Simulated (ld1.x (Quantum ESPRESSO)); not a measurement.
**A TM potential for Cu, from input to tests**

Do these settings give a usable potential? It is generated, then checked for transferability, scattering, ghosts and hardness.

Method: ld1.x (Quantum ESPRESSO) 7.5, PBE, scalar-relativistic.

## 1. The design

Typed settings, in words:

```
element                 : copper (Cu, Z = 29)
type                    : norm-conserving Troullier–Martins (Kleinman–Bylander form)
frozen core             : [Ar]
valence charge          : 11
reference configuration : 3d10 4s1 4p0
partial waves           : 4s (bound): rc 2.30 bohr; 4p (bound, empty): rc 2.25 bohr; 3d (bound): rc 1.60 bohr
local potential         : all-electron potential smoothed inside 1.95 bohr (lloc = -1)
core correction         : Bessel-smoothed model core inside 1.30 bohr
```

The nodes and maxima of the atom's own shells, from an earlier all-electron run, set the scale for the radii.

All-electron outer shells of the reference configuration (PBE, scalar-relativistic, ld1.x):

| shell | level (eV) | outermost node (bohr) | outermost maximum (bohr) |
| --- | --- | --- | --- |
| 3s | -114.70 | 0.29 | 0.61 |
| 3p | -72.14 | 0.26 | 0.62 |
| 3d | -5.04 | – | 0.60 |
| 4s | -4.61 | 0.89 | 2.27 |
| 4p | -0.70 | 0.97 | 3.65 |

## 2. Generating the potential

Cu.in

```
 &input
   title='Cu', zed=29., rel=1, dft='PBE', iswitch=3,
   config='[Ar] 3d10 4s1 4p0',
   nld=3, rlderiv=2.50, eminld=-2.0, emaxld=5.0, deld=0.02
 /
 &inputp
   pseudotype=2, tm=.true., lloc=-1, rcloc=1.95,
   nlcc=.true., new_core_ps=.true., rcore=1.30,
   file_pseudopw='Cu.UPF', file_wfcaegen='ae.wfc', file_wfcncgen='nc.wfc', file_beta='beta', file_chi='chi'
 /
3
4S  1  0   1.00   0.00  2.30  2.30  0.0
4P  2  1   0.00   0.00  2.25  2.25  0.0
3D  3  2  10.00   0.00  1.60  1.60  0.0
 &test
   configts(1)='3d10 4s1 4p0'
 /
```

The run is started by

```
$ ld1.x < Cu.in > Cu.out
```

What the program wrote to Cu.out (without the banner and most projector matrices):

```text
     Program LD1 v.7.5
     --------------------------- All-electron run ----------------------------

     Cu
     scalar relativistic calculation

     atomic number is 29.00
     dft =PBE   lsd =0 sic =0 latt =0  beta=0.20 tr2=1.0E-14
     Exchange-correlation= PBE
                           (   1   4   3   4   0   0   0)
     mesh =1199 r(mesh) = 100.25372 a.u. xmin = -7.00 dx = 0.01250
     1 Ry =  13.60569312 eV, c = 137.03599908

     n l     nl                  e(Ry)          e(Ha)          e(eV)
     1 0     1S 1( 2.00)      -650.5489      -325.2745     -8851.1694
     2 0     2S 1( 2.00)       -78.0904       -39.0452     -1062.4738
     2 1     2P 1( 6.00)       -67.3965       -33.6983      -916.9763
     3 0     3S 1( 2.00)        -8.4305        -4.2153      -114.7030
     3 1     3P 1( 6.00)        -5.3024        -2.6512       -72.1430
     3 2     3D 1(10.00)        -0.3703        -0.1851        -5.0378
     4 0     4S 1( 1.00)        -0.3388        -0.1694        -4.6093
     4 1     4P 1( 0.00)        -0.0512        -0.0256        -0.6967

     final scf error:  5.3E-15 reached in  32 iterations

     Etot =   -3309.701531 Ry,   -1654.850765 Ha,  -45030.783357 eV

     Ekin =    3358.932341 Ry,    1679.466170 Ha,   45700.602648 eV
     Encl =   -7969.314771 Ry,   -3984.657386 Ha, -108428.051175 eV
     Eh   =    1435.751702 Ry,     717.875851 Ha,   19534.397054 eV
     Exc  =    -135.070802 Ry,     -67.535401 Ha,   -1837.731883 eV

     normalization and overlap integrals

     s(1S/1S) =  1.000000  <r> =   0.0521  <r2> =    0.0037  r(max) =   0.0341
     s(2S/2S) =  1.000000  <r> =   0.2352  <r2> =    0.0653  r(max) =   0.1960
     s(2P/2P) =  1.000000  <r> =   0.2064  <r2> =    0.0523  r(max) =   0.1585
     s(3S/3S) =  1.000000  <r> =   0.7119  <r2> =    0.5863  r(max) =   0.6112
     s(3P/3P) =  1.000000  <r> =   0.7494  <r2> =    0.6650  r(max) =   0.6189
     s(3D/3D) =  1.000000  <r> =   1.0474  <r2> =    1.5756  r(max) =   0.6036
     s(4S/4S) =  1.000000  <r> =   2.9362  <r2> =   10.2155  r(max) =   2.2710
     s(4P/4P) =  1.000000  <r> =   5.1791  <r2> =   33.4210  r(max) =   3.6517

     ------------------------ End of All-electron run ------------------------

     --------------------- Generating NC pseudopotential ---------------------

      Generating local potential from pseudized AE potential:
      Matching radius rcloc =   1.9500

      Local pseudo, rcloc= 1.930 Estimated cut-off energy=     6.61 Ry

      Computing core charge for nlcc:

       r > 1.31 : true rho core
      Core charge pseudized with two Bessel functions
      Integrated core pseudo-charge :   6.24

      Wfc   4S  rcut= 2.300  Using Troullier-Martins method

      Wfc   4P  rcut= 2.243  Using Troullier-Martins method

      Wfc   3D  rcut= 1.580  Using Troullier-Martins method

     ------------------- End of pseudopotential generation -------------------

     [... the all-electron block is printed once more ...]


     Computing logarithmic derivative in   2.49421
     Computing logarithmic derivative in   2.49421
     Computing the partial wave expansion
     R is outside the sphere for l=    0 j= 0.00
     R is outside the sphere for l=    1 j= 0.00
     R is outside the sphere for l=    2 j= 0.00

     ---------------------- Testing the pseudopotential ----------------------

     Cu
     scalar relativistic calculation

     atomic number is 29.00   valence charge is 11.00
     dft =PBE   lsd =0 sic =0 latt =0  beta=0.20 tr2=1.0E-14
     mesh =1199 r(mesh) = 100.25372 xmin = -7.00 dx = 0.01250

     n l     nl             e AE (Ry)        e PS (Ry)    De AE-PS (Ry)
     3 2     3D   1(10.00)       -0.37027       -0.37027        0.00000
     1 0     4S   1( 1.00)       -0.33878       -0.33878        0.00000
     2 1     4P   1( 0.00)       -0.05121       -0.05121       -0.00000

     eps = 8.4E-15  iter =  9

     Etot =   -3309.701531 Ry,   -1654.850765 Ha,  -45030.783357 eV
     Etotps =  -106.196042 Ry,     -53.098021 Ha,   -1444.870758 eV

     Ekin =     127.312859 Ry,      63.656430 Ha,    1732.179692 eV
     Encl =    -207.513018 Ry,    -103.756509 Ha,   -2823.358442 eV
     Ehrt =      94.422071 Ry,      47.211036 Ha,    1284.677725 eV
     Ecxc =     -30.755445 Ry,     -15.377723 Ha,    -418.449151 eV
     (Ecc =     -10.352817 Ry,      -5.176409 Ha,    -140.857253 eV)
     Epseu=     -89.662509 Ry,     -44.831254 Ha,   -1219.920582 eV

     ---------------------- End of pseudopotential test ----------------------
```

Wall time 1.1 s (1 thread of Neoverse-V2, shared host). This counts the later configuration tests of the new file too.

All-electron and pseudo partial waves u(r) = r·R(r), from the program's wave files:

```csv
r (bohr),4p AE,4p PS,4s AE,4s PS
0.115,0.0750,0.0012,0.1172,0.0183
0.230,0.0199,0.0049,0.0875,0.0374
0.345,-0.0683,0.0110,-0.1101,0.0579
0.460,-0.1193,0.0196,-0.2331,0.0807
0.575,-0.1275,0.0307,-0.2462,0.1066
0.690,-0.1059,0.0444,-0.1832,0.1364
0.805,-0.0678,0.0605,-0.0817,0.1708
0.920,-0.0225,0.0791,0.0320,0.2104
1.035,0.0247,0.1001,0.1433,0.2552
1.150,0.0707,0.1233,0.2444,0.3046
1.265,0.1140,0.1483,0.3324,0.3572
1.380,0.1540,0.1746,0.4065,0.4107
1.495,0.1905,0.2018,0.4672,0.4623
1.610,0.2235,0.2289,0.5156,0.5089
1.725,0.2533,0.2554,0.5532,0.5481
1.840,0.2799,0.2806,0.5810,0.5784
1.955,0.3036,0.3038,0.6006,0.5997
2.070,0.3247,0.3247,0.6130,0.6128
2.185,0.3433,0.3433,0.6194,0.6194
2.300,0.3597,0.3597,0.6206,0.6206
2.415,0.3740,0.3740,0.6174,0.6174
2.530,0.3864,0.3864,0.6107,0.6107
2.645,0.3970,0.3970,0.6010,0.6010
2.760,0.4060,0.4060,0.5888,0.5888
2.875,0.4136,0.4136,0.5747,0.5747
2.990,0.4198,0.4198,0.5591,0.5591
```

## 3. Configuration tests

Cu.test.in

```
 &input
   title='Cu', zed=29., rel=1, dft='PBE', iswitch=2,
   config='[Ar] 3d10 4s1 4p0'
 /
 &test
   file_pseudo='Cu.UPF', nconf=8,
   configts(1)='3d10 4s1 4p0',
   configts(2)='3d10 4s0 4p0',
   configts(3)='3d9 4s0 4p0',
   configts(4)='3d8 4s0 4p0',
   configts(5)='3d9 4s1 4p1',
   configts(6)='3d9 4s2 4p0',
   configts(7)='3d10 4s0.5 4p0',
   configts(8)='3d9 4s1 4p0'
 /
```

The run is started by

```
$ ld1.x < Cu.test.in > Cu.test.out
```

Cu.test.out, the pseudopotential blocks:

```text
     ---------------------- Testing the pseudopotential ----------------------

     Cu
     scalar relativistic calculation

     atomic number is 29.00   valence charge is 11.00
     dft =PBE   lsd =0 sic =0 latt =0  beta=0.20 tr2=1.0E-14
     mesh =1199 r(mesh) = 100.25372 xmin = -7.00 dx = 0.01250

     n l     nl             e AE (Ry)        e PS (Ry)    De AE-PS (Ry)
     3 2     3D   1(10.00)       -0.37027       -0.37027        0.00000
     1 0     4S   1( 1.00)       -0.33878       -0.33878        0.00000
     2 1     4P   1( 0.00)       -0.05121       -0.05121       -0.00000

     eps = 4.5E-15  iter =  8

     Etot =   -3309.701531 Ry,   -1654.850765 Ha,  -45030.783357 eV
     Etotps =  -106.196043 Ry,     -53.098022 Ha,   -1444.870774 eV

     Ekin =     127.312857 Ry,      63.656429 Ha,    1732.179667 eV
     Encl =    -207.513018 Ry,    -103.756509 Ha,   -2823.358442 eV
     Ehrt =      94.422071 Ry,      47.211036 Ha,    1284.677725 eV
     Ecxc =     -30.755445 Ry,     -15.377723 Ha,    -418.449151 eV
     (Ecc =     -10.352817 Ry,      -5.176409 Ha,    -140.857253 eV)
     Epseu=     -89.662508 Ry,     -44.831254 Ha,   -1219.920573 eV

     ---------------------- End of pseudopotential test ----------------------

     ---------------------- Testing the pseudopotential ----------------------

     Cu
     scalar relativistic calculation

     atomic number is 29.00   valence charge is 11.00
     dft =PBE   lsd =0 sic =0 latt =0  beta=0.20 tr2=1.0E-14
     mesh =1199 r(mesh) = 100.25372 xmin = -7.00 dx = 0.01250

     n l     nl             e AE (Ry)        e PS (Ry)    De AE-PS (Ry)
     3 2     3D   1(10.00)       -1.00387       -1.00191       -0.00196
     1 0     4S   1( 0.00)       -0.87409       -0.87574        0.00165
     2 1     4P   1( 0.00)       -0.48142       -0.48287        0.00145

     eps = 2.2E-15  iter =  8

     Etot =   -3309.102669 Ry,   -1654.551334 Ha,  -45022.635421 eV
     Etotps =  -105.596463 Ry,     -52.798231 Ha,   -1436.713068 eV
     dEtot_ae =       0.598862 Ry
     dEtot_ps =       0.599580 Ry,   Delta E=      -0.000718 Ry

     Ekin =     128.663445 Ry,      64.331723 Ha,    1750.555351 eV
     Encl =    -200.450661 Ry,    -100.225330 Ha,   -2727.270176 eV
     Ehrt =      87.743790 Ry,      43.871895 Ha,    1193.815074 eV
     Ecxc =     -30.484312 Ry,     -15.242156 Ha,    -414.760198 eV
     (Ecc =     -10.352817 Ry,      -5.176409 Ha,    -140.857253 eV)
     Epseu=     -91.068725 Ry,     -45.534362 Ha,   -1239.053119 eV

     ---------------------- End of pseudopotential test ----------------------

     ---------------------- Testing the pseudopotential ----------------------

     Cu
     scalar relativistic calculation

     atomic number is 29.00   valence charge is 11.00
     dft =PBE   lsd =0 sic =0 latt =0  beta=0.20 tr2=1.0E-14
     mesh =1199 r(mesh) = 100.25372 xmin = -7.00 dx = 0.01250

     n l     nl             e AE (Ry)        e PS (Ry)    De AE-PS (Ry)
     3 2     3D   1( 9.00)       -2.17762       -2.19767        0.02004  !
     1 0     4S   1( 0.00)       -1.64243       -1.64972        0.00730  !
     2 1     4P   1( 0.00)       -1.12816       -1.13082        0.00266

     eps = 1.7E-15  iter =  9

     Etot =   -3307.534761 Ry,   -1653.767381 Ha,  -45001.302955 eV
     Etotps =  -104.021494 Ry,     -52.010747 Ha,   -1415.284522 eV
     dEtot_ae =       2.166770 Ry
     dEtot_ps =       2.174549 Ry,   Delta E=      -0.007780 Ry

     Ekin =     125.181907 Ry,      62.590954 Ha,    1703.186615 eV
     Encl =    -186.766626 Ry,     -93.383313 Ha,   -2541.089398 eV
     Ehrt =      76.166687 Ry,      38.083344 Ha,    1036.300570 eV
     Ecxc =     -29.367167 Ry,     -14.683583 Ha,    -399.560657 eV
     (Ecc =     -10.352817 Ry,      -5.176409 Ha,    -140.857253 eV)
     Epseu=     -89.236296 Ry,     -44.618148 Ha,   -1214.121653 eV

     ---------------------- End of pseudopotential test ----------------------

     ---------------------- Testing the pseudopotential ----------------------

     Cu
     scalar relativistic calculation

     atomic number is 29.00   valence charge is 11.00
     dft =PBE   lsd =0 sic =0 latt =0  beta=0.20 tr2=1.0E-14
     mesh =1199 r(mesh) = 100.25372 xmin = -7.00 dx = 0.01250

     n l     nl             e AE (Ry)        e PS (Ry)    De AE-PS (Ry)
     3 2     3D   1( 8.00)       -3.59499       -3.65738        0.06239  !
     1 0     4S   1( 0.00)       -2.53770       -2.58323        0.04553  !
     2 1     4P   1( 0.00)       -1.91536       -1.93343        0.01807  !

     eps = 9.7E-15  iter =  9

     Etot =   -3304.666857 Ry,   -1652.333428 Ha,  -44962.283127 eV
     Etotps =  -101.113296 Ry,     -50.556648 Ha,   -1375.716480 eV
     dEtot_ae =       5.034674 Ry
     dEtot_ps =       5.082747 Ry,   Delta E=      -0.048073 Ry

     Ekin =     119.060965 Ry,      59.530482 Ha,    1619.906946 eV
     Encl =    -170.359318 Ry,     -85.179659 Ha,   -2317.856604 eV
     Ehrt =      63.487929 Ry,      31.743964 Ha,     863.797274 eV
     Ecxc =     -27.859200 Ry,     -13.929600 Ha,    -379.043721 eV
     (Ecc =     -10.352817 Ry,      -5.176409 Ha,    -140.857253 eV)
     Epseu=     -85.443672 Ry,     -42.721836 Ha,   -1162.520375 eV

     ---------------------- End of pseudopotential test ----------------------

     ---------------------- Testing the pseudopotential ----------------------

     Cu
     scalar relativistic calculation

     atomic number is 29.00   valence charge is 11.00
     dft =PBE   lsd =0 sic =0 latt =0  beta=0.20 tr2=1.0E-14
     mesh =1199 r(mesh) = 100.25372 xmin = -7.00 dx = 0.01250

     n l     nl             e AE (Ry)        e PS (Ry)    De AE-PS (Ry)
     3 2     3D   1( 9.00)       -0.85163       -0.86778        0.01616  !
     1 0     4S   1( 1.00)       -0.52491       -0.52454       -0.00036
     2 1     4P   1( 1.00)       -0.15499       -0.15346       -0.00153

     eps = 4.7E-15  iter = 18

     Etot =   -3309.200967 Ry,   -1654.600483 Ha,  -45023.972836 eV
     Etotps =  -105.688005 Ry,     -52.844002 Ha,   -1437.958561 eV
     dEtot_ae =       0.500564 Ry
     dEtot_ps =       0.508038 Ry,   Delta E=      -0.007474 Ry

     Ekin =     123.915519 Ry,      61.957760 Ha,    1685.956530 eV
     Encl =    -201.627526 Ry,    -100.813763 Ha,   -2743.282239 eV
     Ehrt =      89.332649 Ry,      44.666325 Ha,    1215.432615 eV
     Ecxc =     -30.048249 Ry,     -15.024124 Ha,    -408.827255 eV
     (Ecc =     -10.352817 Ry,      -5.176409 Ha,    -140.857253 eV)
     Epseu=     -87.260399 Ry,     -43.630200 Ha,   -1187.238212 eV

     ---------------------- End of pseudopotential test ----------------------

     ---------------------- Testing the pseudopotential ----------------------

     Cu
     scalar relativistic calculation

     atomic number is 29.00   valence charge is 11.00
     dft =PBE   lsd =0 sic =0 latt =0  beta=0.20 tr2=1.0E-14
     mesh =1199 r(mesh) = 100.25372 xmin = -7.00 dx = 0.01250

     n l     nl             e AE (Ry)        e PS (Ry)    De AE-PS (Ry)
     3 2     3D   1( 9.00)       -0.69958       -0.71195        0.01236  !
     1 0     4S   1( 2.00)       -0.42717       -0.42485       -0.00231
     2 1     4P   1( 0.00)       -0.08609       -0.08394       -0.00215

     eps = 1.8E-15  iter = 14

     Etot =   -3309.556741 Ry,   -1654.778371 Ha,  -45028.813395 eV
     Etotps =  -106.044309 Ry,     -53.022155 Ha,   -1442.806330 eV
     dEtot_ae =       0.144790 Ry
     dEtot_ps =       0.151734 Ry,   Delta E=      -0.006944 Ry

     Ekin =     123.070462 Ry,      61.535231 Ha,    1674.458934 eV
     Encl =    -203.422061 Ry,    -101.711030 Ha,   -2767.698130 eV
     Ehrt =      90.963154 Ry,      45.481577 Ha,    1237.616753 eV
     Ecxc =     -30.168970 Ry,     -15.084485 Ha,    -410.469743 eV
     (Ecc =     -10.352817 Ry,      -5.176409 Ha,    -140.857253 eV)
     Epseu=     -86.486894 Ry,     -43.243447 Ha,   -1176.714144 eV

     ---------------------- End of pseudopotential test ----------------------

     ---------------------- Testing the pseudopotential ----------------------

     Cu
     scalar relativistic calculation

     atomic number is 29.00   valence charge is 11.00
     dft =PBE   lsd =0 sic =0 latt =0  beta=0.20 tr2=1.0E-14
     mesh =1199 r(mesh) = 100.25372 xmin = -7.00 dx = 0.01250

     n l     nl             e AE (Ry)        e PS (Ry)    De AE-PS (Ry)
     3 2     3D   1(10.00)       -0.67108       -0.66993       -0.00115
     1 0     4S   1( 0.50)       -0.59517       -0.59573        0.00057
     2 1     4P   1( 0.00)       -0.25132       -0.25171        0.00039

     eps = 1.1E-15  iter =  9

     Etot =   -3309.469123 Ry,   -1654.734561 Ha,  -45027.621283 eV
     Etotps =  -105.963484 Ry,     -52.981742 Ha,   -1441.706647 eV
     dEtot_ae =       0.232408 Ry
     dEtot_ps =       0.232559 Ry,   Delta E=      -0.000151 Ry

     Ekin =     127.930293 Ry,      63.965147 Ha,    1740.580314 eV
     Encl =    -204.172984 Ry,    -102.086492 Ha,   -2777.914969 eV
     Ehrt =      91.183120 Ry,      45.591560 Ha,    1240.609544 eV
     Ecxc =     -30.623548 Ry,     -15.311774 Ha,    -416.654595 eV
     (Ecc =     -10.352817 Ry,      -5.176409 Ha,    -140.857253 eV)
     Epseu=     -90.280365 Ry,     -45.140182 Ha,   -1228.326941 eV

     ---------------------- End of pseudopotential test ----------------------

     ---------------------- Testing the pseudopotential ----------------------

     Cu
     scalar relativistic calculation

     atomic number is 29.00   valence charge is 11.00
     dft =PBE   lsd =0 sic =0 latt =0  beta=0.20 tr2=1.0E-14
     mesh =1199 r(mesh) = 100.25372 xmin = -7.00 dx = 0.01250

     n l     nl             e AE (Ry)        e PS (Ry)    De AE-PS (Ry)
     3 2     3D   1( 9.00)       -1.38593       -1.39789        0.01196  !
     1 0     4S   1( 1.00)       -0.99920       -0.99845       -0.00075
     2 1     4P   1( 0.00)       -0.56486       -0.56215       -0.00272

     eps = 1.7E-15  iter = 13

     Etot =   -3308.850568 Ry,   -1654.425284 Ha,  -45019.205425 eV
     Etotps =  -105.339932 Ry,     -52.669966 Ha,   -1433.222788 eV
     dEtot_ae =       0.850962 Ry
     dEtot_ps =       0.856111 Ry,   Delta E=      -0.005149 Ry

     Ekin =     123.933754 Ry,      61.966877 Ha,    1686.204624 eV
     Encl =    -195.763381 Ry,     -97.881690 Ha,   -2663.496484 eV
     Ehrt =      83.807335 Ry,      41.903667 Ha,    1140.256877 eV
     Ecxc =     -29.785306 Ry,     -14.892653 Ha,    -405.249732 eV
     (Ecc =     -10.352817 Ry,      -5.176409 Ha,    -140.857253 eV)
     Epseu=     -87.532334 Ry,     -43.766167 Ha,   -1190.938073 eV

     ---------------------- End of pseudopotential test ----------------------
```

Excitation and ionisation energies from 3d10 4s1 4p0, with the error of the potential.

```csv
valence configuration,charge,ΔE all-electron (eV),error AE − PS (meV)
3d10 4s0 4p0,+1,8.148,-9.8
3d9 4s0 4p0,+2,29.480,-106
3d8 4s0 4p0,+3,68.500,-654
3d9 4s1 4p1,0,6.811,-102
3d9 4s2 4p0,0,1.970,-94
3d10 4s0.5 4p0,+0.5,3.162,-2.1
3d9 4s1 4p0,+1,11.578,-70
```

## 4. Scattering by logarithmic derivatives

Taken from the files of the generation run. The phase is arctan(r·u′/u) with u = r·R, unwrapped, with energies in Ry. A pole is an energy at which the radial function vanishes at the test radius. The pseudo phase is shifted by a multiple of π to meet the all-electron one at the reference energy. Levels narrower than the energy grid can be missing from the poles. The last column is the largest difference on the grid between −1 and +1 Ry.

| channel | radius (bohr) | reference (Ry) | poles AE | poles PS | window around the reference with phases within 0.05 rad (Ry) | largest difference near zero (rad) |
| --- | --- | --- | --- | --- | --- | --- |
| s | 2.49 | -0.34 | 1.55 | 1.34, 3.48 | below 1.7 | 0.016 |
| p | 2.49 | -0.05 | 2.65 | 2.35 | below 2.7 | 0.018 |
| d | 2.49 | -0.37 | -0.25, 4.65 | -0.25 | below 1.2 | 0.024 |

Phases (rad) along the scan:

```csv
E (Ry),d AE,d PS,s AE,s PS
-2.00,1.308,1.309,1.202,1.200
-1.52,1.272,1.273,1.104,1.102
-1.04,1.204,1.205,0.898,0.895
-0.56,0.838,0.842,0.299,0.297
-0.08,-1.746,-1.742,-0.804,-0.806
0.40,-1.921,-1.912,-1.274,-1.282
0.88,-2.083,-2.058,-1.450,-1.466
1.36,-2.389,-2.314,-1.544,-1.575
1.84,-3.140,-2.910,-1.607,-1.675
2.32,-3.996,-3.793,-1.659,-1.902
2.80,-4.359,-4.253,-1.710,-4.318
3.28,-4.520,-4.452,-1.767,-4.668
3.76,-4.610,-4.557,-1.844,-4.758
4.24,-4.671,-4.624,-1.966,-4.818
4.72,-4.719,-4.671,-2.215,-4.878
```

## 5. Plane-wave convergence, by spherical Bessel functions

A separate test, outside the generator: the pseudo-atom's Hamiltonian at the reference potential is diagonalised in spherical Bessel functions j_l(qr) that vanish at 20 bohr, with q² up to the cutoff.

All-electron valence levels (Ry): 4s -0.3388, 4p -0.0512, 3d -0.3703. The lowest levels of each channel (Ry) by cutoff; the last column sums, over occupied levels, occupation times the distance from the level at 400 Ry. A positive value at high cutoff is not a bound level.

```
cutoff (Ry)     s #1     p #1     d #1    f #1  Σ f·Δε (mRy)
          8  -0.3352  -0.0507   0.0631  0.1122        4336.9
         18  -0.3378  -0.0511   0.0630  0.1122        4333.7
         30  -0.3387  -0.0511   0.0629  0.1122        4331.7
         50  -0.3388  -0.0511   0.0593  0.1122        4295.7
         70  -0.3388  -0.0511  -0.2620  0.1122        1083.3
        110  -0.3388  -0.0511  -0.3692  0.1122          11.1
        120  -0.3388  -0.0511  -0.3698  0.1122           4.9
        160  -0.3388  -0.0511  -0.3700  0.1122           3.1
        200  -0.3388  -0.0511  -0.3702  0.1122           0.5
        260  -0.3388  -0.0511  -0.3703  0.1122           0.0
        400  -0.3388  -0.0511  -0.3703  0.1122           0.0
```

The sum stays within 10 mRy from 120 Ry and within 1 mRy from 200 Ry. The sum leaves out empty levels, which can need more. Ghost test: no level below the all-electron spectrum of its channel (s, p, d, f tested).

## 6. Outcome

| quantity | value |
| --- | --- |
| cutoffs for 10 and 1 mRy, occupied levels | 120 Ry and 200 Ry |
| bound ghosts | none found |
| largest test error (AE − PS) | -654 meV, for 3d8 4s0 4p0 |
| largest phase difference near zero energy, channels read | 0.024 rad |

What this shows: The worst unpolarised test, 3d8 4s0 4p0, is off by 654 meV on 68.5 eV; by total energies transferability rates as poor. That test lies far up in energy; among those under 40 eV, nearer to bonding, the largest error is 106 meV. By its cutoff, 120 Ry for the looser tolerance, it is hard. The slowest occupied level is 3d: taken alone it needs 120 Ry to come within 1 mRy, against 18 Ry for 4s. The Bessel-basis test finds no level below the valence levels. Near zero energy the phases of the channels with partial waves agree within 0.024 rad. All of this concerns the isolated atom, not yet a solid.
